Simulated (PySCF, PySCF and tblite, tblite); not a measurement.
# C4H9NSe: a path driven as rotation about a bond, and NMR exchange

Aim: the barrier and rate of rotation about a bond in C4H9NSe (`CCN(C)C=[Se]`), and what it does to NMR lines.

Computed with tblite 0.8.0 (tight binding) and PySCF 2.14.0 (DFT, with response routines of our own); each step states its level. Atoms count from 0 throughout.

## 1. The starting structure

15 atoms, charge 0, multiplicity 1; geometry from: force field or distance geometry start.

Bonds of the start (Å): C0–C1 1.52, C0–H6 1.13, C0–H7 1.13, C0–H8 1.10, C1–H10 1.12, C1–H9 1.09, C1–N2 1.45, C3–H11 1.12, C3–H12 1.13, C3–H13 1.10, C4–H14 1.10, C4–Se5 1.90, N2–C3 1.45, N2–C4 1.43.

## 2. GFN2-xTB relaxation, start minimum

Job settings and geometry (Å):

```
{"job": {"xc": "GFN2-xTB", "basis": "xTB", "kind": "relax"}, "charge": 0, "multiplicity": 1}
C      1.839000     0.137000     0.143100
C      0.634700     0.451500    -0.730300
N     -0.614300     0.040300    -0.110500
C     -0.956300    -1.360600     0.056400
C     -1.570600     1.009300     0.330000
Se    -1.210000     2.455100     1.508800
H      2.211100    -0.849200    -0.257100
H      1.502700     0.057500     1.215000
H      2.678800     0.838600     0.011000
H      0.704000    -0.091300    -1.667800
H      0.617300     1.564300    -0.864500
H     -2.011100    -1.560000    -0.259600
H     -0.922000    -1.634300     1.149700
H     -0.301100    -2.024700    -0.518900
H     -2.606500     0.974500    -0.027100
```

On the command line:

```
$ OMP_NUM_THREADS=1 python ens_run.py task.json out
```

The driver reads the study from task.json and runs its stages one after another.

What it wrote:

```text
step      E/eV     max force
  0    -522.59293    3.050
  1    -522.92668    1.762
  2    -523.08283    0.870
  3    -523.14465    0.651
  4    -523.20751    0.817
  5    -523.24969    0.799
  6    -523.30326    0.575
  7    -523.34507    0.501
  8    -523.38026    0.523
  9    -523.40984    0.548
 10    -523.44567    0.515
 11    -523.49174    0.646
 12    -523.54674    0.608
 13    -523.59551    0.434
 14    -523.63634    0.497
 15    -523.67519    0.491
 16    -523.70940    0.547
 17    -523.73311    0.415
 18    -523.74812    0.278
 19    -523.76079    0.450
 20    -523.77642    0.267
 21    -523.79361    0.266
 22    -523.79886    0.171
 23    -523.80324    0.146
 24    -523.80607    0.115
 25    -523.80868    0.128
 26    -523.81051    0.138
 27    -523.81244    0.114
 28    -523.81431    0.115
 29    -523.81591    0.099
 30    -523.81717    0.106
 31    -523.81842    0.088
 32    -523.81994    0.088
 33    -523.82160    0.114
 34    -523.82300    0.115
 35    -523.82423    0.092
 36    -523.82569    0.096
 37    -523.82743    0.088
 38    -523.82928    0.091
 39    -523.83124    0.117
 40    -523.83365    0.122
 41    -523.83668    0.130
 42    -523.83983    0.114
 43    -523.84192    0.093
 44    -523.84338    0.091
 45    -523.84484    0.107
 46    -523.84572    0.182
 47    -523.84804    0.095
 48    -523.84981    0.070
 49    -523.85076    0.064
 50    -523.85155    0.054
 51    -523.85225    0.045
 52    -523.85271    0.041
 53    -523.85296    0.029
 54    -523.85311    0.026
 55    -523.85323    0.025
 56    -523.85333    0.027
 57    -523.85342    0.025
 58    -523.85353    0.025
 59    -523.85368    0.030
 60    -523.85388    0.035
 61    -523.85413    0.041
 62    -523.85446    0.047
 63    -523.85497    0.067
 64    -523.85573    0.063
 65    -523.85671    0.065
 66    -523.85755    0.073
 67    -523.85832    0.079
 68    -523.85902    0.076
 69    -523.85989    0.060
 70    -523.86061    0.104
 71    -523.86136    0.061
 72    -523.86177    0.052
 73    -523.86236    0.057
 74    -523.86320    0.083
 75    -523.86408    0.079
 76    -523.86441    0.163
 77    -523.86557    0.070
 78    -523.86633    0.049
 79    -523.86829    0.070
 80    -523.86956    0.112
 81    -523.87104    0.088
 82    -523.87203    0.170
 83    -523.87354    0.076
 84    -523.87427    0.065
 85    -523.87530    0.078
 86    -523.87583    0.053
 87    -523.87633    0.059
 88    -523.87673    0.055
 89    -523.87723    0.057
 90    -523.87787    0.064
 91    -523.87852    0.073
 92    -523.87913    0.054
 93    -523.87944    0.040
 94    -523.87976    0.032
 95    -523.88009    0.031
 96    -523.88031    0.030
 97    -523.88045    0.025
 98    -523.88055    0.032
 99    -523.88066    0.025
100    -523.88078    0.022
101    -523.88089    0.024
102    -523.88094    0.026
103    -523.88108    0.033
104    -523.88121    0.036
105    -523.88135    0.030
106    -523.88146    0.022
107    -523.88160    0.031
108    -523.88180    0.041
109    -523.88205    0.038
110    -523.88225    0.036
111    -523.88237    0.031
112    -523.88247    0.025
113    -523.88255    0.022
114    -523.88263    0.015
115    -523.88267    0.014
116    -523.88272    0.014
117    -523.88276    0.014
118    -523.88280    0.013
119    -523.88282    0.011
120    -523.88283    0.009
121    -523.88284    0.009
122    -523.88285    0.009
123    -523.88287    0.009
124    -523.88288    0.010
125    -523.88290    0.012
126    -523.88294    0.017
127    -523.88299    0.022
128    -523.88308    0.024
129    -523.88317    0.022
130    -523.88325    0.024
131    -523.88332    0.022
132    -523.88338    0.018
133    -523.88343    0.015
134    -523.88347    0.011
135    -523.88350    0.009
136    -523.88351    0.006
137    -523.88351    0.004
138    -523.88352    0.003
```

Gain 1.291 eV; displacement 0.69 Å root mean square.

## 3. Relaxed scan, rotation

Job settings and geometry (Å):

```
{"job": {"xc": "GFN2-xTB", "basis": "xTB", "coordinate": [["t", [5, 4, 2, 1], 0.25], ["t", [5, 4, 2, 3], 0.25], ["t", [14, 4, 2, 1], 0.25], ["t", [14, 4, 2, 3], 0.25]], "kind": "drive"}, "charge": 0, "multiplicity": 1}
C      1.743323     0.225119     0.403768
C      0.656258     0.389621    -0.652888
N     -0.648739     0.031164    -0.138531
C     -1.039633    -1.347737    -0.281837
C     -1.411046     0.912756     0.487006
Se    -1.049132     2.631758     0.783269
H      1.807878    -0.806096     0.744102
H      1.526068     0.863785     1.256538
H      2.704333     0.516013    -0.009849
H      0.866437    -0.237372    -1.522684
H      0.617173     1.435319    -0.969139
H     -2.004780    -1.518580     0.190270
H     -0.299412    -2.001211     0.185308
H     -1.112868    -1.609018    -1.340813
H     -2.360272     0.522468     0.843568
```

What it wrote:

```text
point  coordinate     E/eV
  0     13.700     -523.83520
  1     28.000     -523.69671
  2     42.400     -523.47981
  3     57.000     -523.20212
  4     72.600     -522.92232
  5     89.200     -522.81432
  6    106.200     -522.90328
  7    122.100     -523.15828
  8    137.000     -523.44245
  9    151.300     -523.66343
 10    165.600     -523.80650
 11    179.700     -523.86123
```

The highest point is number 5, 23.5 kcal/mol above the first.

## 4. Nudged elastic band, leg 1

Changed since step 3:

```diff
@@ -1,2 +1,2 @@
-{"job": {"xc": "GFN2-xTB", "basis": "xTB", "coordinate": [["t", [5, 4, 2, 1], 0.25], ["t", [5, 4, 2, 3], 0.25], ["t", [14, 4, 2, 1], 0.25], ["t", [14, 4, 2, 3], 0.25]], "kind": "drive"}, "charge": 0, "multiplicity": 1}
+{"job": {"xc": "GFN2-xTB", "basis": "xTB", "kind": "neb"}, "charge": 0, "multiplicity": 1}
 C      1.743323     0.225119     0.403768
```

What it wrote:

```text
image   E - E0 / eV
  0       0.0000
  1       0.4268
  2       1.0872
  3       0.6989
  4       0.1289
  5       0.0216
  6       0.0119
```

The highest point is number 2, 25.1 kcal/mol above the first.

## 5. Saddle search, leg 1

Job settings and geometry (Å):

```
{"job": {"xc": "GFN2-xTB", "basis": "xTB", "kind": "saddle"}, "charge": 0, "multiplicity": 1}
C      1.671559     0.077588     0.458806
C      0.720366     0.421582    -0.691243
N     -0.701007     0.199618    -0.455607
C     -1.093676    -1.197879    -0.392926
C     -1.224777     0.949921     0.599493
Se    -2.456234     2.166675     0.347432
H      1.560704    -0.959395     0.767174
H      1.496207     0.720103     1.318417
H      2.696522     0.225514     0.129407
H      0.982272    -0.170806    -1.571952
H      0.833884     1.479038    -0.948164
H     -2.155913    -1.251004    -0.157700
H     -0.541695    -1.776935     0.358924
H     -0.932754    -1.642804    -1.374936
H     -0.855459     0.758782     1.612876
```

What it wrote:

```text
step      E/eV     max force
  0    -522.79633   0.0381
  1    -522.80443   0.1294
  2    -522.79988   0.0442
  3    -522.80339   0.0376
  4    -522.80731   0.0845
  5    -522.80505   0.0269
  6    -522.80727   0.0280
  7    -522.80921   0.0364
  8    -522.81091   0.0393
  9    -522.81235   0.0374
 10    -522.81391   0.0478
 11    -522.81506   0.0337
 12    -522.81593   0.0472
 13    -522.81619   0.0156
 14    -522.81622   0.0233
 15    -522.81619   0.0206
 16    -522.81625   0.0017
lowest wavenumbers (cm-1): -324.2 76.3 168.0 186.9 223.4 236.0
```

Point group C1; 1 imaginary mode, 324i cm⁻¹, carried by H14, C4. Steps downhill from it reached both ends.

## 6. Saddle search, other pyramid

Job settings and geometry (Å):

```
{"job": {"xc": "GFN2-xTB", "basis": "xTB", "kind": "saddle"}, "charge": 0, "multiplicity": 1}
C     -2.793055    -0.014380    -1.897152
C     -1.682438    -0.676453    -1.078194
N     -0.711913     0.214999    -0.454465
C      0.050896     1.030975    -1.382185
C     -1.245198     0.983691     0.582971
Se    -2.513068     2.156488     0.312880
H     -2.379525     0.558728    -2.723538
H     -3.397981     0.645323    -1.279513
H     -3.441466    -0.784356    -2.306620
H     -1.110531    -1.353388    -1.719774
H     -2.124662    -1.269406    -0.272471
H      0.884567     1.477261    -0.839682
H     -0.537918     1.837432    -1.841110
H      0.446812     0.385946    -2.164731
H     -0.859440     0.824760     1.596638
```

What it wrote:

```text
step      E/eV     max force
  0    -522.63133   1.3488
  1    -522.72999   0.7831
  2    -522.78089   0.3612
  3    -522.80277   0.1354
  4    -522.80956   0.0492
  5    -522.81041   0.0171
  6    -522.81062   0.0117
  7    -522.81063   0.0014
lowest wavenumbers (cm-1): -357.8 92.1 155.7 198.9 215.2 250.6
```

Point group C1; 1 imaginary mode, 358i cm⁻¹, carried by H14, C4, C3. Steps downhill from it reached both ends.

## 7. Shieldings, start: PBE0/pcSseg-1

Job settings and geometry (Å):

```
{"job": {"kind": "nmr", "xc": "PBE0", "basis": "pcSseg-1", "pop": false}, "charge": 0, "multiplicity": 1}
C      1.743323     0.225119     0.403768
C      0.656258     0.389621    -0.652888
N     -0.648739     0.031164    -0.138531
C     -1.039633    -1.347737    -0.281837
C     -1.411046     0.912756     0.487006
Se    -1.049132     2.631758     0.783269
H      1.807878    -0.806096     0.744102
H      1.526068     0.863785     1.256538
H      2.704333     0.516013    -0.009849
H      0.866437    -0.237372    -1.522684
H      0.617173     1.435319    -0.969139
H     -2.004780    -1.518580     0.190270
H     -0.299412    -2.001211     0.185308
H     -1.112868    -1.609018    -1.340813
H     -2.360272     0.522468     0.843568
```

What it wrote:

```text
coarse grid: 55424 points
cycle   1  E = -2613.2601104326  dE = -3.168e-01  |g| = 7.089e-01  |ddm| = 3.454e+00
cycle   2  E = -2613.1657165287  dE =  9.439e-02  |g| = 7.423e-01  |ddm| = 1.429e+00
cycle   3  E = -2613.2719607046  dE = -1.062e-01  |g| = 4.345e-01  |ddm| = 1.285e+00
cycle   4  E = -2613.3177105646  dE = -4.575e-02  |g| = 5.291e-02  |ddm| = 4.588e-01
cycle   5  E = -2613.3181188797  dE = -4.083e-04  |g| = 2.073e-02  |ddm| = 5.483e-02
cycle   6  E = -2613.3182246057  dE = -1.057e-04  |g| = 6.288e-03  |ddm| = 2.305e-02
cycle   7  E = -2613.3182314365  dE = -6.831e-06  |g| = 2.409e-03  |ddm| = 5.733e-03
final grid: 117248 points
cycle   8  E = -2613.3182412928  dE =  3.048e-06  |g| = 4.140e-03  |ddm| = 7.421e-03
cycle   9  E = -2613.3182291628  dE =  1.213e-05  |g| = 7.787e-03  |ddm| = 1.260e-02
cycle  10  E = -2613.3182459147  dE = -1.675e-05  |g| = 9.520e-04  |ddm| = 8.666e-03
cycle  11  E = -2613.3182460990  dE = -1.843e-07  |g| = 1.440e-04  |ddm| = 8.000e-04
cycle  12  E = -2613.3182461043  dE = -5.312e-09  |g| = 2.040e-05  |ddm| = 1.542e-04
cycle  13  E = -2613.3182461044  dE = -1.005e-10  |g| = 2.953e-06  |ddm| = 1.869e-05
converged SCF energy = -2613.3182461044

GIAO shielding tensors (ppm)
atom      isotropic    diamagn.    paramagn.     s11        s22        s33       span
  0 C      176.726     247.780     -71.054    155.822    185.112    189.242     33.420
  1 C      140.122     247.507    -107.386    112.789    138.731    168.845     56.057
  2 N       82.647     331.875    -249.228    -72.502    135.566    184.879    257.381
  3 C      142.305     246.530    -104.225    109.390    131.429    186.096     76.705
  4 C      -22.479     252.648    -275.127   -187.026     10.525    109.063    296.088
  5 Se    1014.507    3000.265   -1985.758    107.124    939.241   1997.157   1890.033
  6 H       30.780      30.768       0.012     25.768     29.639     36.934     11.166
  7 H       29.661      30.042      -0.381     23.375     31.366     34.241     10.866
  8 H       30.976      28.911       2.065     26.618     27.462     38.848     12.230
  9 H       28.992      31.717      -2.725     24.041     28.422     34.513     10.472
 10 H       26.350      30.346      -3.996     21.370     28.088     29.592      8.221
 11 H       28.467      30.161      -1.694     24.728     27.379     33.294      8.566
 12 H       28.284      30.539      -2.255     23.584     27.169     34.100     10.516
 13 H       28.556      29.518      -0.962     24.567     26.024     35.077     10.509
 14 H       21.868      30.181      -8.314     16.765     17.506     31.332     14.567
```

Wall time 18 s (1 thread of AMD EPYC 7R13, shared host); peak memory 0.84 GiB.

This run: HOMO -5.55 eV, LUMO -0.83 eV; dipole 5.13 D.

## 8. Shieldings, saddle of leg 1: PBE0/pcSseg-1

Job settings and geometry (Å):

```
{"job": {"kind": "nmr", "xc": "PBE0", "basis": "pcSseg-1", "pop": false}, "charge": 0, "multiplicity": 1}
C      1.677017     0.000723     0.389461
C      0.703900     0.464600    -0.696984
N     -0.711913     0.214999    -0.454465
C     -1.069196    -1.185515    -0.315643
C     -1.245198     0.983691     0.582971
Se    -2.513068     2.156488     0.312880
H      1.611791    -1.074439     0.538268
H      1.478297     0.499417     1.335208
H      2.692082     0.242195     0.085653
H      0.946828    -0.032991    -1.640559
H      0.809509     1.542759    -0.847869
H     -2.154970    -1.268413    -0.367713
H     -0.730590    -1.631314     0.630030
H     -0.635049    -1.736962    -1.147876
H     -0.859440     0.824760     1.596638
```

What it wrote:

```text
coarse grid: 55424 points
cycle   1  E = -2613.2240387078  dE = -3.876e-01  |g| = 7.158e-01  |ddm| = 3.498e+00
cycle   2  E = -2613.1969552292  dE =  2.708e-02  |g| = 5.677e-01  |ddm| = 8.540e-01
cycle   3  E = -2613.2332260878  dE = -3.627e-02  |g| = 3.618e-01  |ddm| = 7.800e-01
cycle   4  E = -2613.2680617054  dE = -3.484e-02  |g| = 8.733e-02  |ddm| = 4.065e-01
cycle   5  E = -2613.2697061715  dE = -1.644e-03  |g| = 1.988e-02  |ddm| = 9.955e-02
cycle   6  E = -2613.2697966640  dE = -9.049e-05  |g| = 4.405e-03  |ddm| = 2.225e-02
cycle   7  E = -2613.2698001142  dE = -3.450e-06  |g| = 1.703e-03  |ddm| = 4.432e-03
final grid: 117248 points
cycle   8  E = -2613.2697603561  dE =  1.393e-06  |g| = 2.865e-03  |ddm| = 4.958e-03
cycle   9  E = -2613.2697530963  dE =  7.260e-06  |g| = 5.916e-03  |ddm| = 8.339e-03
cycle  10  E = -2613.2697623949  dE = -9.299e-06  |g| = 8.157e-04  |ddm| = 5.964e-03
cycle  11  E = -2613.2697625515  dE = -1.566e-07  |g| = 7.611e-05  |ddm| = 7.518e-04
cycle  12  E = -2613.2697625529  dE = -1.440e-09  |g| = 1.531e-05  |ddm| = 8.065e-05
cycle  13  E = -2613.2697625530  dE = -5.548e-11  |g| = 2.615e-06  |ddm| = 1.315e-05
converged SCF energy = -2613.2697625530

GIAO shielding tensors (ppm)
atom      isotropic    diamagn.    paramagn.     s11        s22        s33       span
  0 C      181.164     250.099     -68.935    175.397    181.674    186.421     11.024
  1 C      132.625     245.758    -113.132    101.086    127.307    169.483     68.397
  2 N      162.975     324.768    -161.792    107.036    183.317    198.573     91.536
  3 C      145.460     247.559    -102.099    123.334    130.599    182.448     59.115
  4 C     -101.332     255.406    -356.738   -324.436    -92.290    112.731    437.167
  5 Se   -1023.628    2997.536   -4021.164  -4223.628   -695.657   1848.400   6072.028
  6 H       30.315      31.189      -0.874     25.603     30.155     35.188      9.584
  7 H       30.332      30.944      -0.612     25.108     29.371     36.516     11.408
  8 H       31.205      29.300       1.904     27.199     28.018     38.396     11.197
  9 H       28.316      31.137      -2.821     22.932     28.978     33.038     10.106
 10 H       28.589      30.826      -2.237     23.075     29.052     33.640     10.564
 11 H       29.189      29.582      -0.393     24.456     27.685     35.425     10.969
 12 H       28.881      30.903      -2.022     24.319     28.081     34.242      9.923
 13 H       28.924      30.572      -1.648     26.007     26.415     34.349      8.342
 14 H       20.151      30.401     -10.251     13.628     18.509     28.314     14.686
```

Wall time 18 s (1 thread of AMD EPYC 7R13, shared host); peak memory 0.86 GiB.

This run: HOMO -6.12 eV, LUMO -2.42 eV; dipole 2.80 D.

## 9. Shieldings, end: PBE0/pcSseg-1

Job settings and geometry (Å):

```
{"job": {"kind": "nmr", "xc": "PBE0", "basis": "pcSseg-1", "pop": false}, "charge": 0, "multiplicity": 1}
C      1.762119    -0.180070     0.444612
C      0.804129     0.473938    -0.549761
N     -0.577036     0.240441    -0.192997
C     -1.112883    -1.082793    -0.395289
C     -1.298142     1.159171     0.428468
Se    -2.954423     0.955617     1.051422
H      1.626304    -1.258365     0.460954
H      1.585073     0.206826     1.445322
H      2.789134     0.035777     0.163642
H      0.977905     0.074139    -1.553891
H      0.979900     1.551892    -0.575013
H     -2.124194    -1.003196    -0.797436
H     -1.175189    -1.624821     0.551366
H     -0.485767    -1.633274    -1.091831
H     -0.811112     2.122278     0.549852
```

What it wrote:

```text
coarse grid: 55424 points
cycle   1  E = -2613.2610785824  dE = -3.218e-01  |g| = 7.061e-01  |ddm| = 3.439e+00
cycle   2  E = -2613.1733731896  dE =  8.771e-02  |g| = 7.256e-01  |ddm| = 1.389e+00
cycle   3  E = -2613.2719401829  dE = -9.857e-02  |g| = 4.323e-01  |ddm| = 1.252e+00
cycle   4  E = -2613.3173628915  dE = -4.542e-02  |g| = 5.203e-02  |ddm| = 4.533e-01
cycle   5  E = -2613.3177607175  dE = -3.978e-04  |g| = 1.956e-02  |ddm| = 5.160e-02
cycle   6  E = -2613.3178545532  dE = -9.384e-05  |g| = 5.955e-03  |ddm| = 2.148e-02
cycle   7  E = -2613.3178605616  dE = -6.008e-06  |g| = 2.338e-03  |ddm| = 5.379e-03
final grid: 117248 points
cycle   8  E = -2613.3178785906  dE =  3.017e-06  |g| = 4.076e-03  |ddm| = 6.714e-03
cycle   9  E = -2613.3178665989  dE =  1.199e-05  |g| = 7.724e-03  |ddm| = 1.239e-02
cycle  10  E = -2613.3178830719  dE = -1.647e-05  |g| = 9.091e-04  |ddm| = 8.507e-03
cycle  11  E = -2613.3178832382  dE = -1.663e-07  |g| = 1.365e-04  |ddm| = 7.548e-04
cycle  12  E = -2613.3178832430  dE = -4.819e-09  |g| = 1.799e-05  |ddm| = 1.431e-04
cycle  13  E = -2613.3178832431  dE = -6.912e-11  |g| = 2.654e-06  |ddm| = 1.549e-05
converged SCF energy = -2613.3178832431

GIAO shielding tensors (ppm)
atom      isotropic    diamagn.    paramagn.     s11        s22        s33       span
  0 C      169.786     248.744     -78.958    152.956    169.900    186.502     33.546
  1 C      129.251     246.464    -117.213    105.272    112.328    170.154     64.882
  2 N       80.924     331.445    -250.521    -78.493    141.062    180.203    258.696
  3 C      147.108     246.621     -99.512    128.701    139.859    172.766     44.065
  4 C      -22.580     252.808    -275.388   -185.049      5.369    111.940    296.989
  5 Se     915.032    2999.606   -2084.574    -34.328    810.435   1968.990   2003.318
  6 H       30.176      30.867      -0.691     25.595     30.056     34.877      9.281
  7 H       30.652      30.693      -0.041     26.652     29.535     35.770      9.118
  8 H       30.691      29.049       1.641     26.652     27.255     38.165     11.514
  9 H       28.248      31.069      -2.820     24.183     27.513     33.050      8.867
 10 H       28.013      31.497      -3.484     23.960     27.960     32.119      8.159
 11 H       27.364      29.095      -1.731     21.534     27.932     32.626     11.093
 12 H       28.536      29.951      -1.415     25.149     25.882     34.578      9.429
 13 H       29.014      30.850      -1.836     24.701     28.567     33.773      9.072
 14 H       21.753      30.611      -8.859     16.510     17.847     30.901     14.390
```

It took 18 s on 1 thread of AMD EPYC 7R13, shared host; peak memory 0.86 GiB.

This run: HOMO -5.51 eV, LUMO -0.81 eV; dipole 5.31 D.

[end of part 1 of 2]
